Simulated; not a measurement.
**ZrZn3N2: a trial structure relaxed**

Where does this trial cell of ZrZn3N2 go when cell and atoms are let free?

Method: DFT PBE, scalar-relativistic, plane waves, PAW.

## Step 1: The system as given

Symmetry: P6/mmm, No. 191, hexagonal system. The conventional cell has a = 3.861 Å, b = 3.861 Å, c = 6.477 Å, α = 90.00°, β = 90.00°, γ = 120.00°. Zr (site symmetry 6/mmm) is surrounded by 2 N at 2.42 Å. Zn (site symmetry mmm) has 4 Zn at 1.93 Å and 4 N at 2.10 Å in its first shell of neighbours. N (site symmetry 6mm) is surrounded by 1 N at 1.65 Å and 6 Zn at 2.10 Å and 1 Zr at 2.42 Å.

Coordinates:

```cif
data_structure
_symmetry_space_group_name_H-M 'P 1'
_symmetry_Int_Tables_number 1
_cell_length_a 3.8607
_cell_length_b 3.8607
_cell_length_c 6.4771
_cell_angle_alpha 90.000
_cell_angle_beta 90.000
_cell_angle_gamma 120.000
_cell_volume 83.61
loop_
_atom_site_label
_atom_site_type_symbol
_atom_site_fract_x
_atom_site_fract_y
_atom_site_fract_z
_atom_site_occupancy
Zr1 Zr 0.00000 0.00000 0.00000 1
Zn1 Zn 0.50000 0.00000 0.50000 1
Zn2 Zn 0.00000 0.50000 0.50000 1
Zn3 Zn 0.50000 0.50000 0.50000 1
N1 N 0.00000 0.00000 0.37293 1
N2 N 0.00000 0.00000 0.62707 1
```

The cell is invented: random cell by space group and Wyckoff sites (P6/mmm, No. 191). The dimensions are guesses.

## Step 2: The guess as it stands, on a coarse mesh

Contents of input.yaml:

```yaml
crystal:
  lattice:
    - [3.86067195, 0.0, 0.0]
    - [-1.93033597, 3.34343998, 0.0]
    - [0.0, 0.0, 6.47707954]
  atoms:
    - { symbol: Zr, position: [0.0, 0.0, 0.0] }
    - { symbol: Zn, position: [0.5, 0.0, 0.5] }
    - { symbol: Zn, position: [0.0, 0.5, 0.5] }
    - { symbol: Zn, position: [0.5, 0.5, 0.5] }
    - { symbol: "N", position: [0.0, 0.0, 0.37292658] }
    - { symbol: "N", position: [0.0, 0.0, 0.62707342] }
basis:
  ecutwfc: 420
kpoints:
  mp_grid: { grid: [6, 6, 4] }
hamiltonian:
  xc: pbe
scf:
  occupations: { method: gaussian, width: 0.1 }
  lower_state_search: "off"
output:
  forces: true
  stress: true
  eigenvalues: true
```

Run with:

```
> dft run input.yaml --threads 1 --pin off --max-ram 2560MiB --backend cpu --events-out ev --progress --plain --runs-dir out
```

What it wrote, shortened:

```text
Warning: RAYON_NUM_THREADS=1 ignored (pool sized by the plan → 1); use --threads N
[...]
Pseudopotentials: kind: paw
Pseudopotential: Zr, paw, valence charge 12, recommended cutoff 420 eV (normal), Zr.paw
Pseudopotential: Zn, paw, valence charge 12, recommended cutoff 420 eV (normal), Zn.paw
Pseudopotential: N, paw, valence charge 5, recommended cutoff 420 eV (normal), N.paw
Functional definition: PBE
[...]
Crystal: 6 atoms, lattice volume = 83.606 Å³
Basis set: ecut = 420 eV, 1641 PW (Γ), exchange–correlation on 54×54×90 points (8 copies of the dense FFT grid, shifted against one another)
Bands: 35, of which v1, the nominal top of the filled ones, is band 29 counted from 1 (28 counted from 0)
Symmetry: 24 space group operations
[...]
SCF converged after 10 iterations
Free energy (F): -14891.958537 eV
[...]
E sigma→0 (E₀):  -14891.942377 eV
Entropy (-TS):   -0.032321 eV (-5.387 meV/atom)
Fermi energy:    11.920638 eV
[...]
--- Forces (eV/Å), atoms counted from 1 ---
  atom   1  Zr     0.00000000     0.00000000     0.00000000
  atom   2  Zn     0.00000000     0.00000000    -0.00000000
  atom   3  Zn     0.00000000    -0.00000000     0.00000000
  atom   4  Zn     0.00000000    -0.00000000    -0.00000000
  atom   5  N      0.00000000     0.00000000    -4.87978211
  atom   6  N     -0.00000000     0.00000000     4.87978211
[...]
--- Stress (GPa, compression-positive) ---
      111.599915      -0.000000       0.000000
        0.000000     111.599915       0.000000
        0.000000       0.000000      -4.855145
  P = ⅓ Tr σ = 72.7816 GPa (727.816 kbar)
--- Band table (eV; the first three rows and the last of 21) ---
[...]
```

Wall time 8 s (1 thread of Intel Xeon at 2.50GHz (Skylake/Cascade Lake), shared host); peak memory 0.4 GiB.

Read-out: pressure 72.8 GPa, largest force 4.88 eV/Å, gap on this mesh none (metal). A guess like this is first relaxed loosely on the coarse mesh.

(Continued in part 2 of 3.)
